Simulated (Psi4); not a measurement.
# A workflow on C2H6BN (SMILES [BH3-]C#[N+]C)

Aim: a structure relaxation (PBE/3-21G), then the harmonic vibrations, then the excited states (TDA-PBE/3-21G) of C2H6BN. 

Program for the calculation: Psi4 1.11.

## (1) The structure to begin with

C2H6BN has 10 atoms, charge 0, and is taken as a singlet. As SMILES, `[BH3-]C#[N+]C`. The coordinates come from a PBE0-D4/def2-TZVP relaxation. The run starts from this shape.

Bond lengths: B1–C2 1.535 Å, C2–N3 1.155 Å, N3–C4 1.407 Å, B1–H5 1.212 Å, B1–H6 1.212 Å, B1–H7 1.212 Å, C4–H8 1.091 Å, C4–H9 1.091 Å, C4–H10 1.091 Å. Some angles: B1–C2–N3 180.0°, C2–N3–C4 179.9°, C2–B1–H5 106.1°, C2–B1–H6 106.1°, C2–B1–H7 106.1°, N3–C4–H8 109.7°, N3–C4–H9 109.7°, N3–C4–H10 109.7°, H5–B1–H6 112.6°, H5–B1–H7 112.6°.

## (2) A structure relaxation at PBE/3-21G (density fitting) (run 1)

input.inp

```
memory 1.6 GB

molecule m {
  0 1
  B     -2.04371991     2.24898196    -2.46490207
  C     -0.52953905     0.58131755    -0.63846287
  N      0.61017367    -0.67410310     0.73697429
  C      1.99980267    -2.20052938     2.41183856
  H     -2.65822105     0.89070351    -4.20460283
  H     -3.84120850     3.02462005    -1.27465807
  H     -0.62651980     3.92764457    -3.11523241
  H      2.10564623    -4.12283438     1.67510993
  H      3.90710325    -1.44658535     2.61933048
  H      1.07648249    -2.22925322     4.25464278
  units au
}

set basis 3-21G
set geom_maxiter 60

E, wfn = optimize('pbe', return_wfn=True)
```

Started as:

```console
$ psi4 -i input.inp -o input.out -n 1
```

input.out:

```text
Psi4 1.11 release

gradient() will perform analytic gradient computation.

   => Loading Basis Set <=

    Name: 3-21G
    Role: ORBITAL
    Keyword: BASIS

         ---------------------------------------------------------
                                   SCF
                              RKS Reference
                        1 Threads,   1525 MiB Core
         ---------------------------------------------------------

  ==> Geometry <==

    Molecular point group: c1
    Full point group: C1

    Geometry (in Bohr), charge = 0, multiplicity = 1:

       Center              X                  Y                   Z               Mass
    ------------   -----------------  -----------------  -----------------  -----------------
         B           -2.110021647992     2.322823880172    -2.545138949216    11.009305360000
         C           -0.595840787992     0.655159470172    -0.718699749216    12.000000000000
         N            0.543871932008    -0.600261179828     0.656737410784    14.003074004430
[... 6 lines of this table left out ...]
         H            1.010180752008    -2.155411299828     4.174405900784     1.007825032230

  Running in c1 symmetry.

  Rotational constants: A =      2.31192  B =      0.11747  C =      0.11747 [cm^-1]
  Rotational constants: A =  69309.73442  B =   3521.57047  C =   3521.56941 [MHz]
  Nuclear repulsion =  101.530963597324131

  Charge       = 0
  Multiplicity = 1
  Electrons    = 30
  Nalpha       = 15
  Nbeta        = 15

  ==> Algorithm <==

  SCF Algorithm Type is DF.
  DIIS enabled.
  MOM disabled.
  Fractional occupation disabled.
  Guess Type is SAD.
  Energy threshold   = 1.00e-08
  Density threshold  = 1.00e-08
  Integral threshold = 1.00e-12

  ==> Primary Basis <==

  Basis Set: 3-21G
    Blend: 3-21G
    Number of shells: 32
    Number of basis functions: 48
    Number of Cartesian functions: 48
    Spherical Harmonics?: false
    Max angular momentum: 1

  ==> DFT Potential <==

   => LibXC <=

    Version 7.1.2

   => Composite Functional: PBE <=

    PBE GGA Exchange-Correlation Functional

    Deriv               =              1
    GGA                 =           TRUE
    Meta                =          FALSE

    Exchange Hybrid     =          FALSE
    MP2 Hybrid          =          FALSE

   => Exchange Functionals <=

    1.0000     XC_GGA_X_PBE

   => Correlation Functionals <=

    1.0000     XC_GGA_C_PBE

   => LibXC Density Thresholds  <==

    XC_GGA_C_PBE:  1.00E-12
    XC_GGA_X_PBE:  1.00E-15

   => Molecular Quadrature <=

    Radial Scheme          =       TREUTLER
    Pruning Scheme         =           NONE
    Nuclear Scheme         =       TREUTLER

    Blocking Scheme        =         OCTREE
    BS radius alpha        =              1
    Pruning alpha          =              1
    Radial Points          =             75
    Spherical Points       =            302
    Total Points           =         215122
    Total Blocks           =           1650
    Max Points             =            256
    Max Functions          =             47
    Weights Tolerance      =       1.00E-15

   => Loading Basis Set <=

    Name: (3-21G AUX)
    Role: JKFIT
    Keyword: DF_BASIS_SCF

  ==> Integral Setup <==

  DFHelper Memory: AOs need 0.010 GiB; user supplied 0.883 GiB.
  SCF_SUBTYPE=INCORE selected. In-core MEM_DF algorithm will be used.
  Using in-core AOs.

  ==> MemDFJK: Density-Fitted J/K Matrices <==

    J tasked:                   Yes
    K tasked:                    No
    wK tasked:                   No
    Memory [MiB]:               904
    Algorithm:                 Core
    Schwarz Cutoff:           1E-12
    Mask sparsity (%):       3.1250
    Fitting Condition:        1E-10

   => Auxiliary Basis Set <=

  Basis Set: (3-21G AUX)
    Blend: DEF2-UNIVERSAL-JKFIT
    Number of shells: 136
    Number of basis functions: 480
    Number of Cartesian functions: 480
    Spherical Harmonics?: false
    Max angular momentum: 4

  Cached 100.0% of DFT collocation blocks in 0.235 [GiB].

  Minimum eigenvalue in the overlap matrix is 9.4298996458E-03.
  Reciprocal condition number of the overlap matrix is 2.2839308678E-03.
    Using symmetric orthogonalization.

  ==> Pre-Iterations <==

  SCF Guess: Superposition of Atomic Densities via on-the-fly atomic UHF (no occupation information).

   -------------------------
    Irrep   Nso     Nmo
   -------------------------
     A         48      48
   -------------------------
    Total      48      48
   -------------------------

  ==> Iterations <==

                           Total Energy        Delta E     RMS |[F,P]|

   @DF-RKS iter SAD:  -157.75675722532770   -1.57757e+02   0.00000e+00
   @DF-RKS iter   1:  -158.05012197626118   -2.93365e-01   1.30045e-02 ADIIS/DIIS
   @DF-RKS iter   2:  -158.02614210665865    2.39799e-02   1.31751e-02 ADIIS/DIIS
   @DF-RKS iter   3:  -158.24259441110530   -2.16452e-01   6.92441e-03 ADIIS/DIIS
   @DF-RKS iter   4:  -158.28461299285024   -4.20186e-02   2.26357e-03 ADIIS/DIIS
   @DF-RKS iter   5:  -158.28987359676287   -5.26060e-03   4.23884e-04 ADIIS/DIIS
   @DF-RKS iter   6:  -158.29009187916219   -2.18282e-04   7.00132e-05 DIIS
   @DF-RKS iter   7:  -158.29009985653983   -7.97738e-06   2.84417e-05 DIIS
   @DF-RKS iter   8:  -158.29010127520201   -1.41866e-06   2.93328e-06 DIIS
   @DF-RKS iter   9:  -158.29010128599856   -1.07966e-08   8.47760e-07 DIIS
   @DF-RKS iter  10:  -158.29010128719580   -1.19724e-09   2.65496e-08 DIIS
   @DF-RKS iter  11:  -158.29010128719668   -8.81073e-13   1.46731e-09 DIIS
  Energy and wave function converged.

  ==> Post-Iterations <==

[... 28 lines left out ...]
  @DF-RKS Final Energy:  -158.29010128719668
[... 4 lines left out ...]
    One-Electron Energy =                -412.0083012787280268
[... 1 line left out ...]
    DFT Exchange-Correlation Energy =     -23.6875631019745256
[... 1 line left out ...]
    VV10 Nonlocal Energy =                  0.0000000000000000
[... 15 lines left out ...]
 Dipole X            :          0.4714859            0.8484283            1.3199143
[... 1 line left out ...]
 Dipole Z            :          0.5696325            1.0220473            1.5916798
[... 121 lines left out ...]
	                                 ==> Convergence Check <==
[... 6 lines left out ...]
	   Step    Total Energy     Delta E     Max Force     RMS Force      Max Disp      RMS Disp   ~
[... 82 lines left out ...]
    Weights Tolerance      =       1.00E-15
[... 58 lines left out ...]
   @DF-RKS iter   0:  -158.24314921045976   -1.58243e+02   1.98071e-03
[... 1 line left out ...]
   @DF-RKS iter   2:  -158.29001482523009    1.79674e-03   1.35440e-03 ADIIS/DIIS
[... 1 line left out ...]
   @DF-RKS iter   4:  -158.29240232476573   -1.37170e-04   5.27203e-05 DIIS
[... 1 line left out ...]
   @DF-RKS iter   6:  -158.29240579292099   -1.22671e-07   1.73557e-06 DIIS
[... 1 line left out ...]
   @DF-RKS iter   8:  -158.29240579655519   -3.04055e-10   6.32694e-08 DIIS
[... 1 line left out ...]
   @DF-RKS iter  10:  -158.29240579656354   -1.42109e-13   1.48414e-09 DIIS
[... 7 lines left out ...]
    Final Occupation by Irrep:
[... 9 lines left out ...]
    Nuclear Repulsion Energy =            100.1468586589060408
[... 1 line left out ...]
    Two-Electron Energy =                 174.5158597889674752
[... 1 line left out ...]
    Empirical Dispersion Energy =           0.0000000000000000
[... 1 line left out ...]
    Total Energy =                       -158.2924057965635427
[... 15 lines left out ...]
 Dipole Y            :         -0.5136107           -0.9357352           -1.4493459
[... 43 lines left out ...]
    Weights Tolerance      =       1.00E-15
[... 49 lines left out ...]
	Measures of convergence in internal coordinates in au.
[... 6 lines left out ...]
	  Convergence Criteria     1.00e-06 *    3.00e-04 *             o    1.20e-03 *             o
[... 89 lines left out ...]
                           Total Energy        Delta E     RMS |[F,P]|
[... 2 lines left out ...]
   @DF-RKS iter   1:  -158.29243779878794   -2.37922e-03   1.17481e-04 ADIIS/DIIS
[... 1 line left out ...]
   @DF-RKS iter   3:  -158.29245230329110   -1.04628e-04   5.37269e-05 DIIS
[... 1 line left out ...]
   @DF-RKS iter   5:  -158.29245602965079   -3.27079e-08   1.90542e-06 DIIS
[... 1 line left out ...]
   @DF-RKS iter   7:  -158.29245603563101   -7.85008e-11   4.52319e-08 DIIS
[... 1 line left out ...]
   @DF-RKS iter   9:  -158.29245603563342   -4.83169e-13   1.11891e-09 DIIS
[... 7 lines left out ...]
    Final Occupation by Irrep:
[... 9 lines left out ...]
    Nuclear Repulsion Energy =            100.1058527415409003
[... 1 line left out ...]
    Two-Electron Energy =                 174.4817689340323454
[... 1 line left out ...]
    Empirical Dispersion Energy =           0.0000000000000000
[... 1 line left out ...]
    Total Energy =                       -158.2924560356334212
[... 15 lines left out ...]
 Dipole Y            :         -0.5221534           -0.9243258           -1.4464792
[... 43 lines left out ...]
    Weights Tolerance      =       1.00E-15
[... 49 lines left out ...]
	Measures of convergence in internal coordinates in au.
[... 6 lines left out ...]
	  Convergence Criteria     1.00e-06 *    3.00e-04 *             o    1.20e-03 *             o
[... 89 lines left out ...]
                           Total Energy        Delta E     RMS |[F,P]|
[... 2 lines left out ...]
   @DF-RKS iter   1:  -158.29246058636897    1.41345e-04   3.19449e-05 DIIS
[... 1 line left out ...]
   @DF-RKS iter   3:  -158.29246167433118   -9.40768e-06   5.86773e-06 DIIS
[... 1 line left out ...]
   @DF-RKS iter   5:  -158.29246172592644   -6.09739e-09   4.60941e-07 DIIS
[... 1 line left out ...]
   @DF-RKS iter   7:  -158.29246172628848   -8.18545e-12   1.67868e-08 DIIS
[... 1 line left out ...]
  Energy and wave function converged.
[... 17 lines left out ...]
    Virtual:

      16A     -0.034386    17A     -0.034384    18A      0.070158
      19A      0.089319    20A      0.119544    21A      0.119550
      22A      0.174677    23A      0.224678    24A      0.224685
[... 7 lines of this table left out ...]
      46A      1.619466    47A      1.987473    48A      2.649413

    Final Occupation by Irrep:
              A
    DOCC [    15 ]
    NA   [    15 ]
    NB   [    15 ]

  @DF-RKS Final Energy:  -158.29246172628876

   => Energetics <=

    Nuclear Repulsion Energy =            100.1028309318796801
    One-Electron Energy =                -409.2482305828214066
    Two-Electron Energy =                 174.4814060138158993
    DFT Exchange-Correlation Energy =     -23.6284680891629471
    Empirical Dispersion Energy =           0.0000000000000000
    VV10 Nonlocal Energy =                  0.0000000000000000
    Total Energy =                       -158.2924617262887637

Computation Completed

Properties will be evaluated at   0.000000,   0.000000,   0.000000 [a0]

Properties computed using the SCF density matrix

 Multipole Moments:

 ------------------------------------------------------------------------------------
     Multipole            Electronic (a.u.)      Nuclear  (a.u.)        Total (a.u.)
 ------------------------------------------------------------------------------------

 L = 1.  Multiply by 2.5417464519 to convert [e a0] to [Debye]
 Dipole X            :          0.4754356            0.8394463            1.3148818
 Dipole Y            :         -0.5254316           -0.9212334           -1.4466650
 Dipole Z            :          0.5746862            1.0109593            1.5856455
 Magnitude           :                                                    2.5171463

 ------------------------------------------------------------------------------------

	total time  =          4 seconds =       0.07 minutes

         ------------------------------------------------------------
                                   SCF GRAD
         ------------------------------------------------------------

  ==> Geometry <==

    Molecular point group: c1
    Full point group: C1

    Geometry (in Bohr), charge = 0, multiplicity = 1:

       Center              X                  Y                   Z               Mass
    ------------   -----------------  -----------------  -----------------  -----------------
         B           -2.129080491904     2.343381764510    -2.568056456048    11.009305360000
         C           -0.614575096291     0.675991023369    -0.741040134156    12.000000000000
         N            0.550592766563    -0.606957777664     0.664662181997    14.003074004430
[... 6 lines of this table left out ...]
         H            1.032034668712    -2.191307122074     4.232470622847     1.007825032230

  Nuclear repulsion =  100.102830931879680

   => Molecular Quadrature <=

    Radial Scheme          =       TREUTLER
    Pruning Scheme         =           NONE
    Nuclear Scheme         =       TREUTLER

    Blocking Scheme        =         OCTREE
    BS radius alpha        =              1
    Pruning alpha          =              1
    Radial Points          =             75
    Spherical Points       =            302
    Total Points           =         215216
    Total Blocks           =           1647
    Max Points             =            256
    Max Functions          =             47
    Weights Tolerance      =       1.00E-15

  -Total Gradient:
     Atom            X                  Y                   Z
    ------   -----------------  -----------------  -----------------
       1       -0.000092258326     0.000097472430    -0.000111835564
       2       -0.000114914395     0.000141964228    -0.000147680718
       3        0.000258189234    -0.000304845101     0.000319820023
[... 6 lines of this table left out ...]
      10       -0.000003276634    -0.000003570609     0.000014687605

	total time  =          1 seconds =       0.02 minutes

    			-----------------------------------------

    			 OPTKING 3.0: for geometry optimizations

    			        with contributions from

    			-----------------------------------------

	                            ===> Fragment 1 <==

	 Z (Atomic Numbers)          Masses                          Geom
	       5.000000            11.009305         -2.12908049  2.34338176 -2.56805646
	       6.000000            12.000000         -0.61457510  0.67599102 -0.74104013
	       7.000000            14.003074          0.55059277 -0.60695778  0.66466218
[... 6 lines of this table left out ...]
	       1.000000             1.007825          1.03203467 -2.19130712  4.23247062

	 - Coordinate -           - BOHR/RAD -       - ANG/DEG -
	 R(1,2)           =         2.900329           1.534788
	 R(1,5)           =         2.310733           1.222787
	 R(1,6)           =         2.310747           1.222795
[... 21 lines of this table left out ...]
	 B(9,4,10)        =         1.906387         109.227918

	        --- Internal Coordinate Step in ANG or DEG, aJ/ANG or AJ/DEG ---
	-------------------------------------------------------------------------------
	           Coordinate      Previous         Force          Change          New
	           ----------      --------        ------          ------        ------
	               R(1,2)       1.53479       -0.00022       -0.00020       1.53459
	               R(1,5)       1.22279       -0.00008       -0.00002       1.22277
	               R(1,6)       1.22279       -0.00010       -0.00003       1.22277
[... 21 lines of this table left out ...]
	            B(9,4,10)     109.22792        0.00000        0.01043     109.23835
	-------------------------------------------------------------------------------

	                                 ==> Convergence Check <==

	Measures of convergence in internal coordinates in au.

	Criteria marked as inactive (o), active & met (*), and active & unmet ( ).

	----------------------------------------------------------------------------------------------
	   Step    Total Energy     Delta E     Max Force     RMS Force      Max Disp      RMS Disp
	----------------------------------------------------------------------------------------------
	  Convergence Criteria     1.00e-06 *    3.00e-04 *             o    1.20e-03 *             o
	----------------------------------------------------------------------------------------------
	     4    -158.29246173   -5.69e-06      2.62e-04 *    7.98e-05 o    8.12e-04 *    3.58e-04 o  ~
	----------------------------------------------------------------------------------------------

Next Geometry in Ang
	Fragment 1 (Ang)

	    B  -1.1265263120   1.2398988381  -1.3587745880
	    C  -0.3252017632   0.3576713694  -0.3920763830
	    N   0.2913620432  -0.3211430071   0.3517165084
[... 6 lines of this table left out ...]
	    H   0.5462171390  -1.1596935005   2.2398496902

    Final optimized geometry and variables:
    Molecular point group: c1
    Full point group: C1

    Geometry (in Bohr), charge = 0, multiplicity = 1:

    B           -2.129080491904     2.343381764510    -2.568056456048
    C           -0.614575096291     0.675991023369    -0.741040134156
    N            0.550592766563    -0.606957777664     0.664662181997
[... 6 lines of this table left out ...]
    H            1.032034668712    -2.191307122074     4.232470622847

    Psi4 run time: 0:00:28.68

[set-up sections that repeat, and orbital energies of the middle runs, are left out above]
```

On the terminal:

```text
Interior angle of 179.9 for bend B([0, 2, 3]) can't work in good torsion
Interior angle of 179.9 for bend B([0, 2, 3]) can't work in good torsion
Interior angle of 179.9 for bend B([0, 2, 3]) can't work in good torsion
Interior angle of 180.0 for bend B([0, 1, 3]) can't work in good torsion
Interior angle of 180.0 for bend B([0, 1, 3]) can't work in good torsion
Interior angle of 180.0 for bend B([0, 1, 3]) can't work in good torsion
Optimizer: Optimization complete!
```

It took 31 s on 1 thread of Intel Xeon Platinum 8375C at 2.90GHz (Ice Lake), shared host; peak memory 0.53 GiB.

Step by step:

```csv
step,energy from the first frame kept (eV),largest force (eV/Å)
0,0.0000,2.8173
1,-0.0627,0.3108
2,-0.0641,0.0882
3,-0.0642,0.0263
```

After the run. Bond lengths: B1–C2 1.535 Å, C2–N3 1.181 Å, N3–C4 1.432 Å, B1–H5 1.223 Å, B1–H6 1.223 Å, B1–H7 1.223 Å, C4–H8 1.103 Å, C4–H9 1.103 Å, C4–H10 1.103 Å. Some angles: B1–C2–N3 180.0°, C2–N3–C4 180.0°, C2–B1–H5 107.4°, C2–B1–H6 107.4°, C2–B1–H7 107.4°, N3–C4–H8 109.7°, N3–C4–H9 109.7°, N3–C4–H10 109.7°, H5–B1–H6 111.5°, H5–B1–H7 111.5°.

[end of part 1 of 2]
